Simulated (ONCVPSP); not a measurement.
# An ONCV potential for Ge, from input to tests

Do these settings give a usable potential? It is generated, then checked for transferability, scattering, ghosts and hardness.

Program: ONCVPSP 4.0.1.1 (patched build). Reference atom: LDA (Perdew-Wang 92), scalar-relativistic, spherical and spin-unpolarised. All values are calculated.

**1. Starting point**

The settings as typed:

* element: germanium (Ge, Z = 32)
* type: optimised norm-conserving Vanderbilt (ONCV)
* frozen core: [Ar] 3d10
* valence charge: 4
* reference configuration: 4s1.5 4p2.5
* partial waves: 4s: rc 1.85 bohr, ncon 4, nbas 8, qcut 4.9 1/bohr, 3 projectors, debl 2.4 Ha; 4p: rc 1.80 bohr, ncon 4, nbas 7, qcut 7.3 1/bohr, 2 projectors, debl 2 Ha; d scattering state at 0.15 Ha: rc 1.80 bohr, ncon 4, nbas 7, qcut 8.7 1/bohr, 1 projector
* local potential: polynomial inside 1.35 bohr (lpopt 5, dvloc0 0 Ha)
* core correction: not asked for

**2. The generation run**

Ge.dat reads:

```
# ATOM AND REFERENCE CONFIGURATION
# atsym  z   nc   nv     iexc    psfile
  Ge 32.00    6    2  -001012      upf
#
#   n    l    f
    1    0    2.00
    2    0    2.00
    2    1    6.00
    3    0    2.00
    3    1    6.00
    3    2   10.00
    4    0    1.50
    4    1    2.50
#
# PSEUDOPOTENTIAL AND OPTIMIZATION
# lmax
    2
#
#   l,   rc,      ep,       ncon, nbas, qcut
    0    1.85    0.00    4    8    4.90
    1    1.80    0.00    4    7    7.30
    2    1.80    0.15    4    7    8.70
#
# LOCAL POTENTIAL
# lloc, lpopt,  rc(5),   dvloc0
    4    5    1.35    0.00
#
# VANDERBILT-KLEINMAN-BYLANDER PROJECTORs
# l, nproj, debl
    0    3    2.40
    1    2    2.00
    2    1    3.90
#
# MODEL CORE CHARGE
# icmod, fcfact, rcfact
    0    0.00    0.00
#
# LOG DERIVATIVE ANALYSIS
# epsh1, epsh2, depsh
   -2.00    5.00    0.02
#
# OUTPUT GRID
# rlmax, drl
    6.00    0.01
#
# TEST CONFIGURATIONS
# ncnf
    4
# nvcnf
#   n    l    f
    2
    4    0    2.00
    4    1    2.00
#
    2
    4    0    2.00
    4    1    1.00
#
    2
    4    0    2.00
    4    1    0.00
#
    2
    4    0    2.00
    4    1    1.50
#
```

The run is started by

```
$ oncvpsp.x < Ge.dat > Ge.out
```

What the program wrote to Ge.out (without the consistency checks and plot data):

```text
ONCVPSP  (Optimized Norm-Conservinng Vanderbilt PSeudopotential)
scalar-relativistic version 4.0.1.1, modified

#   n    l    f        energy (Ha)
    1    0    2.00    -4.0211361E+02
    2    0    2.00    -5.0358636E+01
    2    1    6.00    -4.4060042E+01
    3    0    2.00    -6.1975143E+00
    3    1    6.00    -4.2734543E+00
    3    2   10.00    -1.1185601E+00
    4    0    1.50    -4.5725960E-01
    4    1    2.50    -1.6150434E-01

Reference configufation results
  iterations    26
  all-electron total energy (Ha)   -2.09575295D+03

Begin loop to  construct optimized pseudo wave functions
and semi-local pseudopoentials for all angular momenta

   Wellstate for l =  0  n =  6
     eigenvalue =   1.9427
     asymptotic potential =   2.4427
     half-point radius =  3.8983

   Wellstate for l =  0  n =  7
     eigenvalue =   4.3427
     asymptotic potential =   4.8427
     half-point radius =  3.6054

Calculating optimized projector #   1

 for l=   0

    Fraction of norm inside rc  0.431636
    Optimizing pswf for qcut=   4.91 a_B^-1,  ecut=  12.04 Ha
    Residual kinetic energy error=  4.70D-05 Ha

    Energy error per electron        Cutoff
         Ha          eV             Ha
         0.01000     0.27211        6.39
         0.00100     0.02721        9.03
         0.00010     0.00272       11.39
         0.00001     0.00027       28.14

Calculating optimized projector #   2

 for l=   0

    Fraction of norm inside rc  0.104886
    Optimizing pswf for qcut=   4.91 a_B^-1,  ecut=  12.04 Ha
    Residual kinetic energy error=  2.14D-04 Ha

    Energy error per electron        Cutoff
         Ha          eV             Ha
         0.01000     0.27211        7.75
         0.00100     0.02721       10.35
         0.00010     0.00272       14.49
         0.00001     0.00027       31.36

Calculating optimized projector #   3

 for l=   0

    Fraction of norm inside rc  0.091797
    Optimizing pswf for qcut=   4.91 a_B^-1,  ecut=  12.04 Ha
    Residual kinetic energy error=  1.02D-03 Ha

    Energy error per electron        Cutoff
         Ha          eV             Ha
         0.01000     0.27211        9.91
         0.00100     0.02721       12.37
         0.00010     0.00272       76.00
         0.00001     0.00027       90.59

   Wellstate for l =  1  n =  6
     eigenvalue =   1.8385
     asymptotic potential =   2.3385
     half-point radius =  4.3216

Calculating optimized projector #   1

 for l=   1

    Fraction of norm inside rc  0.192930
    Optimizing pswf for qcut=   7.30 a_B^-1,  ecut=  26.62 Ha
    Residual kinetic energy error=  2.45D-07 Ha

    Energy error per electron        Cutoff
         Ha          eV             Ha
         0.01000     0.27211        2.05
         0.00100     0.02721        7.51
         0.00010     0.00272       10.81
         0.00001     0.00027       19.40

Calculating optimized projector #   2

 for l=   1

    Fraction of norm inside rc  0.119816
    Optimizing pswf for qcut=   7.30 a_B^-1,  ecut=  26.62 Ha
    Residual kinetic energy error=  1.17D-04 Ha

    Energy error per electron        Cutoff
         Ha          eV             Ha
         0.01000     0.27211        6.43
         0.00100     0.02721       20.54
         0.00010     0.00272       27.64
         0.00001     0.00027       60.53

   Wellstate for l =  2  n =  4
     eigenvalue =   0.1500
     asymptotic potential =   0.6500
     half-point radius =  8.2140

Calculating optimized projector #   1

 for l=   2

    Fraction of norm inside rc  0.025174
    Optimizing pswf for qcut=   8.71 a_B^-1,  ecut=  37.93 Ha
    Residual kinetic energy error=  4.36D-07 Ha

    Energy error per electron        Cutoff
         Ha          eV             Ha
         0.01000     0.27211       17.29
         0.00100     0.02721       24.73
         0.00010     0.00272       29.57
         0.00001     0.00027       33.40

Construct Vanderbilt / Kleinmman-Bylander projectors

B matrix Hermiticity error, ll=   0
   1   2   -1.4583E-04
   1   3    2.4901E-04
   2   3    1.1976E-04

  Orthonormal projector coefficients  1.1122E+01  3.0087E+00  4.8391E-01

B matrix Hermiticity error, ll=   1
   1   2   -8.3963E-05

  Orthonormal projector coefficients  4.8316E+00  7.0203E-01

Pseudoatom total energy   -3.662699

Diagnostic tests using Vanderbilt-Kleinman-Bylander pseudopotentials
  1 or more projectors used as specified by nproj input data

   l    rcore       rmatch      e in        delta e   norm test  slope test

   0   1.8521509   1.9083862  -0.4572596  -0.0000022   1.0000422   1.0000611
   0   1.8521509   1.9083862   1.9427404   0.0000047   1.0002246   1.0002246
   0   1.8521509   1.9083862   4.3427404   0.0001099   1.0003066   1.0003066

   1   1.8083582   1.8632638  -0.1615043   0.0000010   1.0000216   1.0000134
   1   1.8083582   1.8632638   1.8384957   0.0000029   1.0002145   1.0002145

   2   1.8083582   1.8632638   0.1500000   0.0000085   1.0000027   1.0000027

 Testing for bound ghosts
   n   l    E NL Schr. Eq   E Basis Diag.   E Cutoff

   1   0       -0.457262       -0.454465    101.25

   2   1       -0.161503       -0.138631     67.32

 Testing for highly-localized positive-energy ghosts
       l    <radius>/rc     E Basis Diag.   E Cutoff

       0        0.286274        6.215706    101.25  WARNING - GHOST(+)

       2        0.486253    16518.885864     55.07  WARNING - GHOST(+)

Test configuration 0

   n   l     f        eae           eps        diff
   1   0  2.0000 -402.11360957
   2   0  2.0000  -50.35863624
   2   1  6.0000  -44.06004155
   3   0  2.0000   -6.19751425
   3   1  6.0000   -4.27345428
   3   2 10.0000   -1.11856011
   4   0  1.5000   -0.45725960   -0.45726185   -2.25D-06
   4   1  2.5000   -0.16150434   -0.16150336    9.80D-07

    Total energies and differences
      AE_ref= -2.09575295D+03  AE_tst= -2.09575295D+03  dif=  0.00D+00
      PS_ref= -3.66269904D+00  PS_tst= -3.66269904D+00  dif=  8.88D-16
      PSP excitation error= -8.88D-16

Test configuration 1

   n   l     f        eae           eps        diff
   1   0  2.0000 -402.08006791
   2   0  2.0000  -50.32627815
   2   1  6.0000  -44.02771123
   3   0  2.0000   -6.16429471
   3   1  6.0000   -4.24034169
   3   2 10.0000   -1.08628908
   4   0  2.0000   -0.43899520   -0.43938301   -3.88D-04
   4   1  2.0000   -0.14871438   -0.14868917    2.52D-05

    Total energies and differences
      AE_ref= -2.09575295D+03  AE_tst= -2.09589946D+03  dif= -1.47D-01
      PS_ref= -3.66269904D+00  PS_tst= -3.80933071D+00  dif= -1.47D-01
      PSP excitation error=  1.19D-04

Test configuration 2

   n   l     f        eae           eps        diff
   1   0  2.0000 -402.41701054
   2   0  2.0000  -50.66024650
   2   1  6.0000  -44.36208384
   3   0  2.0000   -6.49803710
   3   1  6.0000   -4.57407500
   3   2 10.0000   -1.41913436
   4   0  2.0000   -0.74021131   -0.74029783   -8.65D-05
   4   1  1.0000   -0.42146137   -0.42114097    3.20D-04

    Total energies and differences
      AE_ref= -2.09575295D+03  AE_tst= -2.09561905D+03  dif=  1.34D-01
      PS_ref= -3.66269904D+00  PS_tst= -3.52900082D+00  dif=  1.34D-01
      PSP excitation error=  2.01D-04

Test configuration 3

   n   l     f        eae           eps        diff
   1   0  2.0000 -402.82842097
   2   0  2.0000  -51.06508515
   2   1  6.0000  -44.76777488
   3   0  2.0000   -6.90192104
   3   1  6.0000   -4.97785661
   3   2 10.0000   -1.82088312
   4   0  2.0000   -1.08894223   -1.08687489    2.07D-03

    Total energies and differences
      AE_ref= -2.09575295D+03  AE_tst= -2.09504172D+03  dif=  7.11D-01
      PS_ref= -3.66269904D+00  PS_tst= -2.95257739D+00  dif=  7.10D-01
      PSP excitation error=  1.10D-03

Test configuration 4

   n   l     f        eae           eps        diff
   1   0  2.0000 -402.23787749
   2   0  2.0000  -50.48300349
   2   1  6.0000  -44.18458807
   3   0  2.0000   -6.32097365
   3   1  6.0000   -4.39702431
   3   2 10.0000   -1.24265448
   4   0  2.0000   -0.58225199   -0.58259517   -3.43D-04
   4   1  1.5000   -0.27814479   -0.27804958    9.52D-05

    Total energies and differences
      AE_ref= -2.09575295D+03  AE_tst= -2.09579341D+03  dif= -4.05D-02
      PS_ref= -3.66269904D+00  PS_tst= -3.70329362D+00  dif= -4.06D-02
      PSP excitation error=  1.31D-04
```

Run time: 3.1 s. Hardware: 1 thread of Intel Xeon Platinum 8488C, shared host.

All-electron and pseudo partial waves u(r) = r·R(r), from the program's wave files:

```csv
r (bohr),4s AE,4s PS,4p AE,4p PS
0.093,0.1378,0.0011,0.1506,0.0022
0.185,0.1706,0.0057,0.0741,0.0087
0.278,-0.0816,0.0173,-0.0979,0.0197
0.370,-0.2861,0.0383,-0.2175,0.0352
0.463,-0.3557,0.0710,-0.2573,0.0556
0.555,-0.3100,0.1152,-0.2324,0.0808
0.648,-0.1941,0.1712,-0.1669,0.1114
0.740,-0.0479,0.2358,-0.0814,0.1466
0.833,0.1062,0.3077,0.0127,0.1868
0.925,0.2501,0.3820,0.1053,0.2306
1.018,0.3792,0.4571,0.1935,0.2778
1.110,0.4872,0.5283,0.2730,0.3260
1.203,0.5760,0.5942,0.3443,0.3749
1.295,0.6445,0.6506,0.4056,0.4216
1.388,0.6960,0.6970,0.4585,0.4657
1.480,0.7314,0.7309,0.5023,0.5050
1.573,0.7535,0.7531,0.5387,0.5394
1.665,0.7641,0.7639,0.5675,0.5676
1.758,0.7651,0.7650,0.5901,0.5901
1.850,0.7583,0.7582,0.6068,0.6068
1.943,0.7450,0.7450,0.6185,0.6185
2.035,0.7269,0.7269,0.6256,0.6256
2.128,0.7047,0.7047,0.6289,0.6289
2.220,0.6799,0.6798,0.6288,0.6288
2.313,0.6527,0.6526,0.6257,0.6257
2.405,0.6243,0.6243,0.6202,0.6202
```

**3. Transferability, from the output's test configurations**

Excitation and ionisation energies from 4s1.5 4p2.5, with the error of the potential.

```csv
valence configuration,charge,ΔE all-electron (eV),error AE − PS (meV)
4s2 4p2,0,-3.987,+3.2
4s2 4p1,+1,3.644,+5.5
4s2 4p0,+2,19.353,+30
4s2 4p1.5,+0.5,-1.101,+3.6
```

**4. Logarithmic derivatives**

Taken from the files of the generation run. The phase is arctan(r·R′/R) of the radial function R, unwrapped, with energies in Ha. A pole is an energy at which the radial function vanishes at the test radius. The pseudo phase is shifted by a multiple of π to meet the all-electron one at the reference energy. Levels narrower than the energy grid can be missing from the poles. The last column is the largest difference on the grid between −0.5 and +0.5 Ha.

| channel | radius (bohr) | reference (Ha) | poles AE | poles PS | window around the reference with phases within 0.05 rad (Ha) | largest difference near zero (rad) |
| --- | --- | --- | --- | --- | --- | --- |
| s | 1.87 | -0.46 | 1.41 | 1.41 | the whole range | 0.000 |
| p | 1.83 | -0.16 | 2.44 | 2.44 | below 3.9 | 0.000 |
| d | 1.83 | 0.15 | -1.03, 3.80 | 2.06 | -0.4 to 0.4 | 0.046 |

Phases (rad) along the scan:

| E (Ha) | d AE | d PS | p AE | p PS |
| --- | --- | --- | --- | --- |
| -1.98 | 1.160 | -1.860 | 1.122 | 1.117 |
| -1.62 | 1.031 | -1.884 | 1.033 | 1.029 |
| -1.26 | -0.006 | -1.917 | 0.892 | 0.889 |
| -0.90 | -1.742 | -1.960 | 0.645 | 0.642 |
| -0.54 | -1.947 | -2.025 | 0.191 | 0.190 |
| -0.18 | -2.109 | -2.131 | -0.435 | -0.435 |
| 0.18 | -2.338 | -2.338 | -0.901 | -0.902 |
| 0.54 | -2.743 | -2.844 | -1.158 | -1.159 |
| 0.90 | -3.378 | -3.788 | -1.305 | -1.306 |
| 1.26 | -3.926 | -4.344 | -1.399 | -1.399 |
| 1.62 | -4.230 | -4.572 | -1.466 | -1.466 |
| 1.98 | -4.398 | -4.693 | -1.517 | -1.517 |
| 2.34 | -4.502 | -4.773 | -1.560 | -1.560 |
| 2.70 | -4.574 | -4.835 | -1.598 | -1.599 |
| 3.06 | -4.628 | -4.891 | -1.635 | -1.639 |
| 3.42 | -4.671 | -4.946 | -1.673 | -1.685 |
| 3.78 | -4.710 | -5.007 | -1.717 | -1.748 |
| 4.14 | -4.746 | -5.079 | -1.771 | -1.861 |
| 4.50 | -4.783 | -5.171 | -1.844 | -2.238 |
| 4.86 | -4.823 | -5.298 | -1.959 | -4.017 |

**5. Plane-wave cutoff and ghosts**

Read off the output, the cutoffs (Ha) at which the residual kinetic energy of the hardest occupied pseudo-wave falls to 1 and 0.1 mHa per electron: 9.0 Ha and 11 Ha.

The program's own ghost test: no bound ghost flagged; GHOST(+) flagged for s at 169.1 eV, d at 449501.8 eV.

Cutoff (Ha) at which the first wave of each channel reaches a given error (Ha per electron):

```
  error     s     p     d
1.0e-02   6.4   2.0  17.3
3.2e-03   7.9   4.8  21.3
1.0e-03   9.0   7.5  24.7
3.2e-04  10.2   9.1  27.4
1.0e-04  11.4  10.8  29.6
3.2e-05  13.8  12.5  31.8
1.0e-05  28.1  19.4  33.4
```

**6. Results**

| quantity | value |
| --- | --- |
| cutoffs for 1 and 0.1 mHa per electron, occupied waves | 9.0 Ha and 11 Ha |
| bound ghosts | none found |
| GHOST(+) flags | s at 169 eV (1 near or above the test basis's cutoff) |
| largest test error (AE − PS) | +30 meV, for 4s2 4p0 |
| largest phase difference near zero energy, channels read | 0.046 rad |

In words: The worst unpolarised test, 4s2 4p0, is off by 30 meV on 19.4 eV; by total energies transferability rates as fair. It counts as soft on the atom, with 9.0 Ha needed at the looser tolerance. At the looser tolerance the 4s wave is the slowest; 4p needs 8 Ha. That counts occupied waves only; other projectors can need more. No bound ghost shows below the valence levels. Of the channels read, d scatters worst near zero energy, by up to 0.05 rad (at the energies tabulated). The program also flags highly localised states, GHOST(+) (s). All of this concerns the isolated atom, not yet a solid.
